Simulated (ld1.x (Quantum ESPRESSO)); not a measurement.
# Terbium: generating and testing a PAW potential, part 2 of 2

Do these settings give a usable potential? It is generated, then checked for transferability, scattering, ghosts and hardness.

ld1.x (Quantum ESPRESSO) 7.5; PBE, scalar-relativistic. Earlier steps stand in the parts before.

## 3. Transferability test

Tb.test.in

```
 &input
   title='Tb', zed=65., rel=1, dft='PBE', iswitch=2,
   config='[Xe] 4f8 5d0 6s0 6p0'
 /
 &test
   file_pseudo='Tb.UPF', nconf=8,
   configts(1)='4f8 5s2 5p6 5d0 6s0 6p0',
   configts(2)='4f9 5s2 5p6 5d0 6s2 6p0',
   configts(3)='4f9 5s2 5p6 5d0 6s1 6p0',
   configts(4)='4f9 5s2 5p6 5d0 6s0 6p0',
   configts(5)='4f9 5s2 5p5 5d0 6s2 6p0',
   configts(6)='4f9 5s2 5p6 5d0 6s1.5 6p0',
   configts(7)='4f8 5s2 5p6 5d1 6s2 6p0',
   configts(8)='4f10 5s2 5p6 5d0 6s0 6p0'
 /
```

Command:

```bash
$ ld1.x < Tb.test.in > Tb.test.out
```

Tb.test.out, the pseudopotential blocks, each with the warnings that came before it:

```text
     ---------------------- Testing the pseudopotential ----------------------

     Tb
     scalar relativistic calculation

     atomic number is 65.00   valence charge is 19.00
     dft =SLA  PW   PBX  PBC   lsd =0 sic =0 latt =0  beta=0.20 tr2=1.0E-14
     mesh =1263 r(mesh) =  99.54529 xmin = -7.00 dx = 0.01250

     n l     nl             e AE (Ry)        e PS (Ry)    De AE-PS (Ry)
     4 3     4F   1( 8.00)       -2.51531       -2.51531        0.00000
     1 0     5S   1( 2.00)       -5.62160       -5.62160        0.00000
     2 1     5P   1( 6.00)       -3.87641       -3.87641        0.00000
     3 2     5D   1( 0.00)       -1.82132       -1.82133        0.00000
     2 0     6S   1( 0.00)       -1.67715       -1.67715       -0.00001
     3 1     6P   1( 0.00)       -1.27135       -1.27135        0.00000

     eps = 8.6E-15  iter = 16

     Etot =  -23414.730380 Ry,  -11707.365190 Ha, -318573.636102 eV
     Etotps =  -725.056389 Ry,    -362.528194 Ha,   -9864.894725 eV

     Ekin =     484.346195 Ry,     242.173097 Ha,    6589.865692 eV
     Encl =    -905.868058 Ry,    -452.934029 Ha,  -12324.962806 eV
     Ehrt =     206.212939 Ry,     103.106469 Ha,    2805.669965 eV
     Ecxc =    -509.747465 Ry,    -254.873732 Ha,   -6935.467576 eV
     (Ecc =     -99.258918 Ry,     -49.629459 Ha,   -1350.486378 eV)

     ---------------------- End of pseudopotential test ----------------------

     Warning: n=3, l=1 expected 1 nodes, found 2
     ---------------------- Testing the pseudopotential ----------------------

     Tb
     [...]
     n l     nl             e AE (Ry)        e PS (Ry)    De AE-PS (Ry)
     4 3     4F   1( 9.00)       -0.22265       -0.21840       -0.00424
     1 0     5S   1( 2.00)       -3.48997       -3.50724        0.01728  !
     2 1     5P   1( 6.00)       -1.82491       -1.81721       -0.00770  !
     3 2     5D   1( 0.00)       -0.09556       -0.10156        0.00600  !
     2 0     6S   1( 2.00)       -0.27228       -0.27374        0.00146
     3 1     6P   1( 0.00)       -0.08613       -0.08613        0.00000

     eps = 5.8E-15  iter = 23

     Etot =  -23417.890058 Ry,  -11708.945029 Ha, -318616.625721 eV
     Etotps =  -728.211115 Ry,    -364.105557 Ha,   -9907.816958 eV
     dEtot_ae =      -3.159679 Ry
     dEtot_ps =      -3.154726 Ry,   Delta E=      -0.004953 Ry

     [...]
     ---------------------- End of pseudopotential test ----------------------

     ---------------------- Testing the pseudopotential ----------------------

     Tb
     [...]
     n l     nl             e AE (Ry)        e PS (Ry)    De AE-PS (Ry)
     4 3     4F   1( 9.00)       -0.68946       -0.68452       -0.00494
     1 0     5S   1( 2.00)       -3.96157       -3.98190        0.02033  !
     2 1     5P   1( 6.00)       -2.29533       -2.28849       -0.00684  !
     3 2     5D   1( 0.00)       -0.51132       -0.51982        0.00849  !
     2 0     6S   1( 1.00)       -0.64230       -0.64522        0.00292
     3 1     6P   1( 0.00)       -0.39677       -0.39677        0.00000

     eps = 1.2E-15  iter = 24

     Etot =  -23417.437082 Ry,  -11708.718541 Ha, -318610.462666 eV
     Etotps =  -727.755757 Ry,    -363.877879 Ha,   -9901.621504 eV
     dEtot_ae =      -2.706703 Ry
     dEtot_ps =      -2.699368 Ry,   Delta E=      -0.007334 Ry

     [...]
     ---------------------- End of pseudopotential test ----------------------

     Warning: n=2, l=1 expected 0 nodes, found 1
     ---------------------- Testing the pseudopotential ----------------------

     Tb
     [...]
     n l     nl             e AE (Ry)        e PS (Ry)    De AE-PS (Ry)
     4 3     4F   1( 9.00)       -1.23653       -1.22847       -0.00806  !
     1 0     5S   1( 2.00)       -4.51437       -4.53798        0.02361  !
     2 1     5P   1( 6.00)       -2.84375       -2.83695       -0.00679  !
     3 2     5D   1( 0.00)       -0.99868       -1.00794        0.00925  !
     2 0     6S   1( 0.00)       -1.05344       -1.05779        0.00435
     3 1     6P   1( 0.00)       -0.73916       -0.73916        0.00000

     eps = 6.2E-15  iter = 19

     Etot =  -23416.590081 Ry,  -11708.295041 Ha, -318598.938634 eV
     Etotps =  -726.904900 Ry,    -363.452450 Ha,   -9890.045006 eV
     dEtot_ae =      -1.859702 Ry
     dEtot_ps =      -1.848512 Ry,   Delta E=      -0.011190 Ry

     [...]
     ---------------------- End of pseudopotential test ----------------------

     ---------------------- Testing the pseudopotential ----------------------

     Tb
     [...]
     n l     nl             e AE (Ry)        e PS (Ry)    De AE-PS (Ry)
     4 3     4F   1( 9.00)       -1.05267       -1.05233       -0.00034
     1 0     5S   1( 2.00)       -4.31483       -4.33024        0.01541  !
     2 1     5P   1( 5.00)       -2.61349       -2.59950       -0.01399  !
     3 2     5D   1( 0.00)       -0.70598       -0.71540        0.00942  !
     2 0     6S   1( 2.00)       -0.75565       -0.75792        0.00227
     3 1     6P   1( 0.00)       -0.46895       -0.46895        0.00000

     eps = 4.7E-16  iter = 24

     Etot =  -23415.683605 Ry,  -11707.841802 Ha, -318586.605393 eV
     Etotps =  -726.013228 Ry,    -363.006614 Ha,   -9877.913183 eV
     dEtot_ae =      -0.953225 Ry
     dEtot_ps =      -0.956839 Ry,   Delta E=       0.003614 Ry

     [...]
     ---------------------- End of pseudopotential test ----------------------

     ---------------------- Testing the pseudopotential ----------------------

     Tb
     [...]
     n l     nl             e AE (Ry)        e PS (Ry)    De AE-PS (Ry)
     4 3     4F   1( 9.00)       -0.44488       -0.44050       -0.00438
     1 0     5S   1( 2.00)       -3.71441       -3.73311        0.01870  !
     2 1     5P   1( 6.00)       -2.04906       -2.04184       -0.00722  !
     3 2     5D   1( 0.00)       -0.29307       -0.30050        0.00743  !
     2 0     6S   1( 1.50)       -0.45114       -0.45332        0.00217
     3 1     6P   1( 0.00)       -0.23475       -0.23475        0.00000

     eps = 9.4E-15  iter = 31

     Etot =  -23417.709843 Ry,  -11708.854922 Ha, -318614.173770 eV
     Etotps =  -728.029915 Ry,    -364.014958 Ha,   -9905.351610 eV
     dEtot_ae =      -2.979464 Ry
     dEtot_ps =      -2.973526 Ry,   Delta E=      -0.005937 Ry

     [...]
     ---------------------- End of pseudopotential test ----------------------

     ---------------------- Testing the pseudopotential ----------------------

     Tb
     [...]
     n l     nl             e AE (Ry)        e PS (Ry)    De AE-PS (Ry)
     4 3     4F   1( 8.00)       -0.65926       -0.66489        0.00563  !
     1 0     5S   1( 2.00)       -3.76855       -3.76245       -0.00610  !
     2 1     5P   1( 6.00)       -2.04978       -2.04629       -0.00349
     3 2     5D   1( 1.00)       -0.17811       -0.18097        0.00286
     2 0     6S   1( 2.00)       -0.30826       -0.30858        0.00032
     3 1     6P   1( 0.00)       -0.09790       -0.09790        0.00000

     eps = 9.5E-15  iter = 19

     Etot =  -23417.588581 Ry,  -11708.794291 Ha, -318612.523920 eV
     Etotps =  -727.919333 Ry,    -363.959666 Ha,   -9903.847060 eV
     dEtot_ae =      -2.858202 Ry
     dEtot_ps =      -2.862944 Ry,   Delta E=       0.004742 Ry

     [...]
     ---------------------- End of pseudopotential test ----------------------

     Warning: n=4, l=3 expected 0 nodes, found 1
     ---------------------- Testing the pseudopotential ----------------------

     Tb
     [...]
     n l     nl             e AE (Ry)        e PS (Ry)    De AE-PS (Ry)
     4 3     4F   1(10.00)       -0.26556       -0.27524        0.00967  !
     1 0     5S   1( 2.00)       -3.61881       -3.66467        0.04585  !
     2 1     5P   1( 6.00)       -1.99811       -1.99355       -0.00455
     3 2     5D   1( 0.00)       -0.35798       -0.37229        0.01431  !
     2 0     6S   1( 0.00)       -0.54316       -0.54933        0.00617  !
     3 1     6P   1( 0.00)       -0.32901       -0.32901        0.00000

     eps = 7.5E-15  iter = 53

     Etot =  -23417.306725 Ry,  -11708.653362 Ha, -318608.689064 eV
     Etotps =  -727.620550 Ry,    -363.810275 Ha,   -9899.781913 eV
     dEtot_ae =      -2.576345 Ry
     dEtot_ps =      -2.564161 Ry,   Delta E=      -0.012184 Ry

     [...]
     ---------------------- End of pseudopotential test ----------------------
```

Excitation and ionisation energies from 4f8 5s2 5p6 5d0 6s0 6p0, with the error of the potential. A star marks tests that logged a warning.

| valence configuration | charge | ΔE all-electron (eV) | error AE − PS (meV) |
| --- | --- | --- | --- |
| 4f9 5s2 5p6 5d0 6s2 6p0 * | 0 | -42.990 | -67 |
| 4f9 5s2 5p6 5d0 6s1 6p0 | +1 | -36.827 | -100 |
| 4f9 5s2 5p6 5d0 6s0 6p0 * | +2 | -25.303 | -152 |
| 4f9 5s2 5p5 5d0 6s2 6p0 | +1 | -12.969 | +49 |
| 4f9 5s2 5p6 5d0 6s1.5 6p0 | +0.5 | -40.538 | -81 |
| 4f8 5s2 5p6 5d1 6s2 6p0 | 0 | -38.888 | +65 |
| 4f10 5s2 5p6 5d0 6s0 6p0 * | +1 | -35.053 | -166 |

## 4. Logarithmic derivatives

Taken from the files of the generation run. The phase is arctan(r·u′/u) with u = r·R, unwrapped, with energies in Ry. A pole is an energy at which the radial function vanishes at the test radius. The pseudo phase is shifted by a multiple of π to meet the all-electron one at the reference energy. Levels narrower than the energy grid can be missing from the poles. The last column is the largest difference on the grid between −1 and +1 Ry.

| channel | radius (bohr) | reference (Ry) | poles AE | poles PS | window around the reference with phases within 0.05 rad (Ry) | largest difference near zero (rad) |
| --- | --- | --- | --- | --- | --- | --- |
| s | 3.26 | -1.68 | -5.62, -0.31 | -5.62, -0.31 | below 2.3 | 0.001 |
| p | 3.26 | -1.27 | -3.83, 0.79 | -3.83, -0.76, 1.07 | below -1.0 | 3.111 |
| d | 3.26 | -1.82 | -1.51, 2.76 | -1.51, 2.73 | below 3.9 | 0.043 |
| f | 3.26 | -2.52 | -2.48, 0.96 | -2.48, 0.96 | the whole range | 0.000 |

Phases (rad) along the scan:

```
E (Ry)    p AE     p PS    f AE    f PS
 -8.00   1.445    1.444   1.455   1.455
 -7.52   1.439    1.439   1.451   1.451
 -7.04   1.433    1.432   1.446   1.446
 -6.56   1.425    1.425   1.441   1.441
 -6.08   1.416    1.416   1.435   1.435
 -5.60   1.405    1.404   1.429   1.429
 -5.12   1.390    1.389   1.421   1.421
 -4.64   1.367    1.365   1.411   1.411
 -4.16   1.298    1.296   1.399   1.399
 -3.68  -1.710   -1.712   1.385   1.385
 -3.20  -1.794   -1.797   1.365   1.365
 -2.72  -1.853   -1.857   1.329   1.329
 -2.24  -1.945   -1.950  -1.820  -1.820
 -1.76  -2.150   -2.156  -1.884  -1.884
 -1.28  -2.887   -2.887  -1.995  -1.995
 -0.80  -4.127   -4.360  -2.309  -2.309
 -0.32  -4.490   -7.565  -3.609  -3.610
  0.16  -4.622   -7.726  -4.430  -4.430
  0.64  -4.695   -7.806  -4.638  -4.639
  1.12  -4.748   -7.859  -4.742  -4.742
  1.60  -4.795   -7.903  -4.827  -4.827
  2.08  -4.849   -7.948  -4.937  -4.937
  2.56  -4.927   -8.004  -5.193  -5.195
  3.04  -5.082   -8.095  -6.475  -6.487
  3.52  -5.616   -8.322  -7.472  -7.474
  4.00  -7.084   -9.429  -7.674  -7.675
  4.48  -7.538  -10.557  -7.757  -7.758
  4.96  -7.676  -10.785  -7.807  -7.807
```

## 5. Plane-wave convergence, by spherical Bessel functions

A separate test, outside the generator: the pseudo-atom's Hamiltonian at the reference potential is diagonalised in spherical Bessel functions j_l(qr) that vanish at 20 bohr, with q² up to the cutoff.

All-electron valence levels (Ry): 5s -5.6216, 6s -1.6771, 5p -3.8764, 6p -1.2713, 5d -1.8213, 4f -2.5153. The lowest levels of each channel (Ry) by cutoff; the last column sums, over occupied levels, occupation times the distance from the level at 400 Ry. A positive value at high cutoff is not a bound level.

```
cutoff (Ry)      s #1     s #2     s #3     p #1     p #2     d #1     f #1  Σ f·Δε (mRy)
          8   -5.5577  -1.6659  -0.7677  -3.8737  -1.2710  -1.6885  -0.6947       14709.7
         21   -5.6214  -1.6772  -0.7719  -3.8764  -1.2714  -1.8211  -0.7382       14217.9
         45  -10.9743  -5.6215  -1.6771  -3.8764  -1.2714  -1.8213  -1.0721       11546.2
         90  -14.4942  -5.6216  -1.6772  -3.8764  -1.2714  -1.8213  -2.5028         100.5
        140  -14.6108  -5.6216  -1.6772  -3.8764  -1.2714  -1.8213  -2.5143           8.7
        160  -14.6123  -5.6216  -1.6772  -3.8764  -1.2714  -1.8213  -2.5151           2.3
        230  -14.6131  -5.6216  -1.6772  -3.8764  -1.2714  -1.8213  -2.5153           0.6
        300  -14.6131  -5.6216  -1.6772  -3.8764  -1.2714  -1.8213  -2.5153           0.2
        400  -14.6131  -5.6216  -1.6772  -3.8764  -1.2714  -1.8213  -2.5154           0.0
```

The sum stays within 10 mRy from 140 Ry and within 1 mRy from 230 Ry. The sum leaves out empty levels, which can need more. Ghost test: ghost state, bound below the all-electron valence or empty levels of the same l: s at -198.8 eV.

## 6. Results

This closing draws on all 2 parts.

| quantity | value |
| --- | --- |
| cutoffs for 10 and 1 mRy, occupied levels | 140 Ry and 230 Ry |
| bound ghosts | s at -198.82 eV |
| largest test error (AE − PS) | -166 meV, for 4f10 5s2 5p6 5d0 6s0 6p0 (one of 3 tests with a warning) |
| largest phase difference near zero energy, channels read | 3.111 rad |
| lowest eigenvalue of the overlap (Bessel basis) | 0.149 (s) |

What this shows: It has a bound ghost (s), a state that the atom doesn't have, and that rules the file out. By total energies transferability is poor: the largest error is 166 meV on 35.1 eV, for 4f10 5s2 5p6 5d0 6s0 6p0. The potential is very hard: the looser tolerance needs 140 Ry. The slowest occupied level is 4f: taken alone it needs 160 Ry to come within 1 mRy, against 18 Ry for 5s. Of the channels read, p scatters worst near zero energy, by up to 3.11 rad. A step near π is an extra or missing state, not a misfit of shape. The pseudo curves have a pole with no partner nearby in the atom's: p at -0.76 Ry.

The run behind this took 3.7 s of wall time on one thread of Arm Neoverse V1. The machine was shared with other jobs, which can slow a run.
